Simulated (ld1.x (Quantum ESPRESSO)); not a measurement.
# An RRKJ potential for hafnium, from input to tests, part 2 of 2

Do these settings give a usable potential? It is generated, then checked for transferability, scattering, ghosts and hardness.

ld1.x (Quantum ESPRESSO) 7.5; PBEsol, scalar-relativistic. The steps go on from the part before.

### 3 Configuration tests

File Hf.test.in:

```
 &input
   title='Hf', zed=72., rel=1, dft='PBESOL', iswitch=2,
   config='[Xe] 4f14 5d2 6s2 6p0'
 /
 &test
   file_pseudo='Hf.UPF', nconf=8,
   configts(1)='5d2 6s2 6p0',
   configts(2)='5d2 6s1 6p0',
   configts(3)='5d2 6s0 6p0',
   configts(4)='5d1 6s0 6p0',
   configts(5)='5d2 6s0 6p1',
   configts(6)='5d1 6s2 6p1',
   configts(7)='5d3 6s0 6p0',
   configts(8)='5d2 6s1 6p1'
 /
```

The run is started by

```
$ ld1.x < Hf.test.in > Hf.test.out
```

Hf.test.out, the pseudopotential blocks, each with the warnings that came before it:

```text
     ---------------------- Testing the pseudopotential ----------------------

     Hf
     scalar relativistic calculation

     atomic number is 72.00   valence charge is  4.00
     dft =PBESOL   lsd =0 sic =0 latt =0  beta=0.20 tr2=1.0E-14
     mesh =1271 r(mesh) =  99.31870 xmin = -7.00 dx = 0.01250

     n l     nl             e AE (Ry)        e PS (Ry)    De AE-PS (Ry)
     3 2     5D   1( 2.00)       -0.19948       -0.19948        0.00000
     1 0     6S   1( 2.00)       -0.37710       -0.37710        0.00000
     2 1     6P   1( 0.00)       -0.10069       -0.10069        0.00000

     eps = 2.2E-15  iter = 10

     Etot =  -30147.327533 Ry,  -15073.663767 Ha, -410175.286894 eV
     Etotps =   -22.940359 Ry,     -11.470179 Ha,    -312.119481 eV

     Ekin =       5.015890 Ry,       2.507945 Ha,      68.244654 eV
     Encl =     -13.667617 Ry,      -6.833809 Ha,    -185.957405 eV
     Ehrt =       4.869803 Ry,       2.434901 Ha,      66.257044 eV
     Ecxc =     -19.789879 Ry,      -9.894939 Ha,    -269.255019 eV
     (Ecc =     -17.219307 Ry,      -8.609653 Ha,    -234.280603 eV)
     Epseu=       0.631445 Ry,       0.315722 Ha,       8.591245 eV

     ---------------------- End of pseudopotential test ----------------------

     Warning: n=2, l=1 expected 0 nodes, found 1
     ---------------------- Testing the pseudopotential ----------------------

     Hf
     scalar relativistic calculation

     atomic number is 72.00   valence charge is  4.00
     dft =PBESOL   lsd =0 sic =0 latt =0  beta=0.20 tr2=1.0E-14
     mesh =1271 r(mesh) =  99.31870 xmin = -7.00 dx = 0.01250

     n l     nl             e AE (Ry)        e PS (Ry)    De AE-PS (Ry)
     3 2     5D   1( 2.00)       -0.67976       -0.67925       -0.00051
     1 0     6S   1( 1.00)       -0.80898       -0.80993        0.00095
     2 1     6P   1( 0.00)       -0.46543       -0.46543        0.00000

     eps = 5.4E-15  iter = 12

     Etot =  -30146.738930 Ry,  -15073.369465 Ha, -410167.278537 eV
     Etotps =   -22.351147 Ry,     -11.175573 Ha,    -304.102844 eV
     dEtot_ae =       0.588603 Ry
     dEtot_ps =       0.589212 Ry,   Delta E=      -0.000609 Ry

     Ekin =       5.329062 Ry,       2.664531 Ha,      72.505576 eV
     Encl =     -11.695539 Ry,      -5.847770 Ha,    -159.125917 eV
     Ehrt =       3.151325 Ry,       1.575663 Ha,      42.875968 eV
     Ecxc =     -19.477910 Ry,      -9.738955 Ha,    -265.010466 eV
     (Ecc =     -17.219307 Ry,      -8.609653 Ha,    -234.280603 eV)
     Epseu=       0.341915 Ry,       0.170958 Ha,       4.651996 eV

     ---------------------- End of pseudopotential test ----------------------

     ---------------------- Testing the pseudopotential ----------------------

     Hf
     scalar relativistic calculation

     atomic number is 72.00   valence charge is  4.00
     dft =PBESOL   lsd =0 sic =0 latt =0  beta=0.20 tr2=1.0E-14
     mesh =1271 r(mesh) =  99.31870 xmin = -7.00 dx = 0.01250

     n l     nl             e AE (Ry)        e PS (Ry)    De AE-PS (Ry)
     3 2     5D   1( 2.00)       -1.22693       -1.22898        0.00205
     1 0     6S   1( 0.00)       -1.27842       -1.28263        0.00421
     2 1     6P   1( 0.00)       -0.87096       -0.87096        0.00000

     eps = 2.5E-16  iter =  7

     Etot =  -30145.698005 Ry,  -15072.849002 Ha, -410153.116034 eV
     Etotps =   -21.307621 Ry,     -10.653811 Ha,    -289.904954 eV
     dEtot_ae =       1.629528 Ry
     dEtot_ps =       1.632738 Ry,   Delta E=      -0.003210 Ry

     Ekin =       5.560167 Ry,       2.780083 Ha,      75.649920 eV
     Encl =      -9.337867 Ry,      -4.668933 Ha,    -127.048151 eV
     Ehrt =       1.715091 Ry,       0.857545 Ha,      23.335000 eV
     Ecxc =     -19.133655 Ry,      -9.566827 Ha,    -260.326637 eV
     (Ecc =     -17.219307 Ry,      -8.609653 Ha,    -234.280603 eV)
     Epseu=      -0.111357 Ry,      -0.055678 Ha,      -1.515086 eV

     ---------------------- End of pseudopotential test ----------------------

     ---------------------- Testing the pseudopotential ----------------------

     Hf
     scalar relativistic calculation

     atomic number is 72.00   valence charge is  4.00
     dft =PBESOL   lsd =0 sic =0 latt =0  beta=0.20 tr2=1.0E-14
     mesh =1271 r(mesh) =  99.31870 xmin = -7.00 dx = 0.01250

     n l     nl             e AE (Ry)        e PS (Ry)    De AE-PS (Ry)
     3 2     5D   1( 1.00)       -1.99168       -2.02490        0.03323  !
     1 0     6S   1( 0.00)       -1.89303       -1.90829        0.01526  !
     2 1     6P   1( 0.00)       -1.40130       -1.40130        0.00000

     eps = 8.3E-15  iter =  6

     Etot =  -30144.097638 Ry,  -15072.048819 Ha, -410131.341933 eV
     Etotps =   -19.691512 Ry,      -9.845756 Ha,    -267.916676 eV
     dEtot_ae =       3.229895 Ry
     dEtot_ps =       3.248846 Ry,   Delta E=      -0.018951 Ry

     Ekin =       3.227672 Ry,       1.613836 Ha,      43.914712 eV
     Encl =      -5.053730 Ry,      -2.526865 Ha,     -68.759499 eV
     Ehrt =       0.469796 Ry,       0.234898 Ha,       6.391903 eV
     Ecxc =     -18.270711 Ry,      -9.135355 Ha,    -248.585681 eV
     (Ecc =     -17.219307 Ry,      -8.609653 Ha,    -234.280603 eV)
     Epseu=      -0.064540 Ry,      -0.032270 Ha,      -0.878111 eV

     ---------------------- End of pseudopotential test ----------------------

     BEWARE! Errors in PS-KS equations
     Warning: n=3, l=2 expected 0 nodes, found 1
     ---------------------- Testing the pseudopotential ----------------------

     Hf
     scalar relativistic calculation

     atomic number is 72.00   valence charge is  4.00
     dft =PBESOL   lsd =0 sic =0 latt =0  beta=0.20 tr2=1.0E-14
     mesh =1271 r(mesh) =  99.31870 xmin = -7.00 dx = 0.01250

     n l     nl             e AE (Ry)        e PS (Ry)    De AE-PS (Ry)
     3 2     5D   1( 2.00)       -0.76367       -1.22898        0.46531  !
     1 0     6S   1( 0.00)       -0.86977       -1.13070        0.26093  !
     2 1     6P   1( 1.00)       -0.52026       -0.52026        0.00000

     eps = 6.1E-15  iter = 17

     Etot =  -30146.392382 Ry,  -15073.196191 Ha, -410162.563516 eV
     Etotps =   -21.827886 Ry,     -10.913943 Ha,    -296.983520 eV
     dEtot_ae =       0.935151 Ry
     dEtot_ps =       1.112473 Ry,   Delta E=      -0.177322 Ry

     Ekin =       5.039901 Ry,       2.519951 Ha,      68.571348 eV
     Encl =      -9.337866 Ry,      -4.668933 Ha,    -127.048146 eV
     Ehrt =       1.715091 Ry,       0.857545 Ha,      23.334999 eV
     Ecxc =     -19.133655 Ry,      -9.566827 Ha,    -260.326635 eV
     (Ecc =     -17.219307 Ry,      -8.609653 Ha,    -234.280603 eV)
     Epseu=      -0.111357 Ry,      -0.055678 Ha,      -1.515086 eV

     ---------------------- End of pseudopotential test ----------------------

     BEWARE! Errors in PS-KS equations
     ---------------------- Testing the pseudopotential ----------------------

     Hf
     scalar relativistic calculation

     atomic number is 72.00   valence charge is  4.00
     dft =PBESOL   lsd =0 sic =0 latt =0  beta=0.20 tr2=1.0E-14
     mesh =1271 r(mesh) =  99.31870 xmin = -7.00 dx = 0.01250

     n l     nl             e AE (Ry)        e PS (Ry)    De AE-PS (Ry)
     3 2     5D   1( 1.00)       -0.36789       -0.80198        0.43409  !
     1 0     6S   1( 2.00)       -0.48357       -0.87560        0.39203  !
     2 1     6P   1( 1.00)       -0.16769       -0.16769        0.00000

     eps = 2.4E-15  iter = 35

     Etot =  -30147.179984 Ry,  -15073.589992 Ha, -410173.279390 eV
     Etotps =   -22.622418 Ry,     -11.311209 Ha,    -307.793678 eV
     dEtot_ae =       0.147549 Ry
     dEtot_ps =       0.317941 Ry,   Delta E=      -0.170392 Ry

     Ekin =       3.210546 Ry,       1.605273 Ha,      43.681706 eV
     Encl =     -10.490581 Ry,      -5.245290 Ha,    -142.731625 eV
     Ehrt =       2.895503 Ry,       1.447752 Ha,      39.395326 eV
     Ecxc =     -19.144820 Ry,      -9.572410 Ha,    -260.478549 eV
     (Ecc =     -17.219307 Ry,      -8.609653 Ha,    -234.280603 eV)
     Epseu=       0.906934 Ry,       0.453467 Ha,      12.339463 eV

     ---------------------- End of pseudopotential test ----------------------

     ---------------------- Testing the pseudopotential ----------------------

     Hf
     scalar relativistic calculation

     atomic number is 72.00   valence charge is  4.00
     dft =PBESOL   lsd =0 sic =0 latt =0  beta=0.20 tr2=1.0E-14
     mesh =1271 r(mesh) =  99.31870 xmin = -7.00 dx = 0.01250

     n l     nl             e AE (Ry)        e PS (Ry)    De AE-PS (Ry)
     3 2     5D   1( 3.00)       -0.58546       -0.58050       -0.00496
     1 0     6S   1( 0.00)       -0.74894       -0.75263        0.00369
     2 1     6P   1( 0.00)       -0.42629       -0.47316        0.04687  !

     eps = 6.8E-15  iter =  8

     Etot =  -30146.592118 Ry,  -15073.296059 Ha, -410165.281055 eV
     Etotps =   -22.198571 Ry,     -11.099285 Ha,    -302.026939 eV
     dEtot_ae =       0.735416 Ry
     dEtot_ps =       0.741788 Ry,   Delta E=      -0.006373 Ry

     Ekin =       6.939043 Ry,       3.469522 Ha,      94.410492 eV
     Encl =     -12.657244 Ry,      -6.328622 Ha,    -172.210576 eV
     Ehrt =       3.412757 Ry,       1.706378 Ha,      46.432921 eV
     Ecxc =     -19.757581 Ry,      -9.878791 Ha,    -268.815589 eV
     (Ecc =     -17.219307 Ry,      -8.609653 Ha,    -234.280603 eV)
     Epseu=      -0.135545 Ry,      -0.067773 Ha,      -1.844187 eV

     ---------------------- End of pseudopotential test ----------------------

     BEWARE! Errors in PS-KS equations
     ---------------------- Testing the pseudopotential ----------------------

     Hf
     scalar relativistic calculation

     atomic number is 72.00   valence charge is  4.00
     dft =PBESOL   lsd =0 sic =0 latt =0  beta=0.20 tr2=1.0E-14
     mesh =1271 r(mesh) =  99.31870 xmin = -7.00 dx = 0.01250

     n l     nl             e AE (Ry)        e PS (Ry)    De AE-PS (Ry)
     3 2     5D   1( 2.00)       -0.28727       -0.67925        0.39198  !
     1 0     6S   1( 1.00)       -0.44299       -0.80993        0.36695  !
     2 1     6P   1( 1.00)       -0.15163       -0.30742        0.15579  !

     eps = 6.1E-15  iter = 29

     Etot =  -30147.043629 Ry,  -15073.521815 Ha, -410171.424187 eV
     Etotps =   -22.658568 Ry,     -11.329284 Ha,    -308.285525 eV
     dEtot_ae =       0.283904 Ry
     dEtot_ps =       0.281791 Ry,   Delta E=       0.002113 Ry

     Ekin =       5.021640 Ry,       2.510820 Ha,      68.322897 eV
     Encl =     -11.695539 Ry,      -5.847770 Ha,    -159.125921 eV
     Ehrt =       3.151326 Ry,       1.575663 Ha,      42.875969 eV
     Ecxc =     -19.477910 Ry,      -9.738955 Ha,    -265.010467 eV
     (Ecc =     -17.219307 Ry,      -8.609653 Ha,    -234.280603 eV)
     Epseu=       0.341915 Ry,       0.170958 Ha,       4.651996 eV

     ---------------------- End of pseudopotential test ----------------------
```

3 tests gave no usable energy difference (5d2 6s0 6p1; 5d1 6s2 6p1; 5d2 6s1 6p1).

Energies count from the reference configuration 5d2 6s2 6p0; the error is all-electron less pseudo. A star marks tests that logged a warning.

```tsv
valence configuration	charge	ΔE all-electron (eV)	error AE − PS (meV)
5d2 6s1 6p0 *	+1	8.008	-8.3
5d2 6s0 6p0	+2	22.171	-44
5d1 6s0 6p0	+3	43.945	-258
5d3 6s0 6p0	+1	10.006	-87
```

### 4 Logarithmic derivatives

Taken from the files of the generation run. The phase is arctan(r·u′/u) with u = r·R, unwrapped, with energies in Ry. A pole is an energy at which the radial function vanishes at the test radius. The pseudo phase is shifted by a multiple of π to meet the all-electron one at the reference energy. Levels narrower than the energy grid can be missing from the poles. The last column is the largest difference on the grid between −1 and +1 Ry.

```tsv
channel	radius (bohr)	reference (Ry)	poles AE	poles PS	window around the reference with phases within 0.05 rad (Ry)	largest difference near zero (rad)
s	4.56	-0.38	-0.12, 2.35	-0.12, 2.23	below 0.8	0.083
p	4.56	-0.10	0.47, 3.17	-0.65, 0.48, 3.07	-0.6 to 4.0	3.137
d	4.56	-0.20	-0.12, 1.62, 4.64	-0.12, 1.63, 4.60	the whole range	0.003
```

Phases (rad) along the scan:

| E (Ry) | p AE | p PS | s AE | s PS |
| --- | --- | --- | --- | --- |
| -2.00 | 1.405 | 4.546 | 1.397 | 1.397 |
| -1.52 | 1.375 | 4.516 | 1.361 | 1.361 |
| -1.04 | 1.320 | 4.460 | 1.280 | 1.280 |
| -0.56 | 1.166 | 1.177 | 0.651 | 0.651 |
| -0.08 | -0.543 | -0.543 | -1.599 | -1.599 |
| 0.40 | -1.536 | -1.534 | -1.828 | -1.831 |
| 0.88 | -1.711 | -1.708 | -2.654 | -2.737 |
| 1.36 | -2.012 | -2.005 | -4.412 | -4.440 |
| 1.84 | -4.099 | -4.119 | -4.626 | -4.641 |
| 2.32 | -4.562 | -4.572 | -4.708 | -4.726 |
| 2.80 | -4.666 | -4.676 | -4.768 | -4.803 |
| 3.28 | -4.724 | -4.738 | -4.844 | -4.976 |
| 3.76 | -4.776 | -4.803 | -5.044 | -7.181 |
| 4.24 | -4.851 | -4.943 | -6.994 | -7.729 |
| 4.72 | -5.080 | -6.643 | -7.663 | -7.820 |

### 5 Plane-wave convergence, by spherical Bessel functions

A separate test, outside the generator: the pseudo-atom's Hamiltonian at the reference potential is diagonalised in spherical Bessel functions j_l(qr) that vanish at 20 bohr, with q² up to the cutoff.

All-electron valence levels (Ry): 6s -0.3771, 6p -0.1007, 5d -0.1995. The lowest levels of each channel (Ry) by cutoff; the last column sums, over occupied levels, occupation times the distance from the level at 400 Ry. A positive value at high cutoff is not a bound level.

| cutoff (Ry) | s #1 | s #2 | p #1 | p #2 | d #1 | f #1 | Σ f·Δε (mRy) |
| --- | --- | --- | --- | --- | --- | --- | --- |
| 8 | -1.5471 | -0.3414 | -0.1007 | 0.0461 | -0.0767 | 0.1039 | 316.8 |
| 10 | -2.1991 | -0.3595 | -0.1007 | 0.0459 | -0.1190 | 0.1039 | 196.2 |
| 12 | -2.6652 | -0.3686 | -0.1108 | -0.1006 | -0.1541 | 0.1039 | 107.8 |
| 15 | -2.9610 | -0.3735 | -0.4097 | -0.1007 | -0.1778 | 0.1039 | 50.6 |
| 21 | -3.2382 | -0.3770 | -0.5767 | -0.1007 | -0.1981 | 0.1039 | 3.0 |
| 25 | -3.2630 | -0.3771 | -0.6205 | -0.1007 | -0.1993 | 0.1039 | 0.6 |
| 30 | -3.2744 | -0.3771 | -0.6358 | -0.1007 | -0.1995 | 0.1039 | 0.1 |
| 35 | -3.2767 | -0.3771 | -0.6401 | -0.1007 | -0.1995 | 0.1039 | 0.0 |
| 400 | -3.2776 | -0.3771 | -0.6415 | -0.1007 | -0.1995 | 0.1039 | 0.0 |

The sum stays within 10 mRy from 21 Ry and within 1 mRy from 25 Ry. The sum leaves out empty levels, which can need more. Ghost test: ghost states, bound below the all-electron valence or empty levels of the same l: s at -44.6 eV, p at -8.7 eV.

### 6 Summary of results

The summary covers parts 1 to 2.

```
                                                quantity                                         value
               cutoffs for 10 and 1 mRy, occupied levels                               21 Ry and 25 Ry
                                            bound ghosts                 s at -44.59 eV, p at -8.73 eV
                            largest test error (AE − PS)  -258 meV, for 5d1 6s0 6p0 (3 tests unsolved)
largest phase difference near zero energy, channels read                                     3.137 rad
```

It has a bound ghost (s, p), a state that the atom doesn't have, and that rules the file out. By total energies transferability is poor: the largest error is 258 meV on 43.9 eV, for 5d1 6s0 6p0. Of the tests 3 gave no usable energy difference, which is a warning in itself. The potential is soft on the atom at that tolerance: the looser tolerance needs 21 Ry. The slowest occupied level is 5d: taken alone it needs 25 Ry to come within 1 mRy, against 18 Ry for 6s. Near zero energy the largest phase difference among the channels read is 3.14 rad, in the p channel. A step near π is an extra or missing state, not a misfit of shape. The pseudo curves have a pole with no partner nearby in the atom's: p at -0.65 Ry.

Timing: the run behind this took 2.5 s on one thread of Intel Xeon 6975P-C. The machine was shared, so the time is rough.
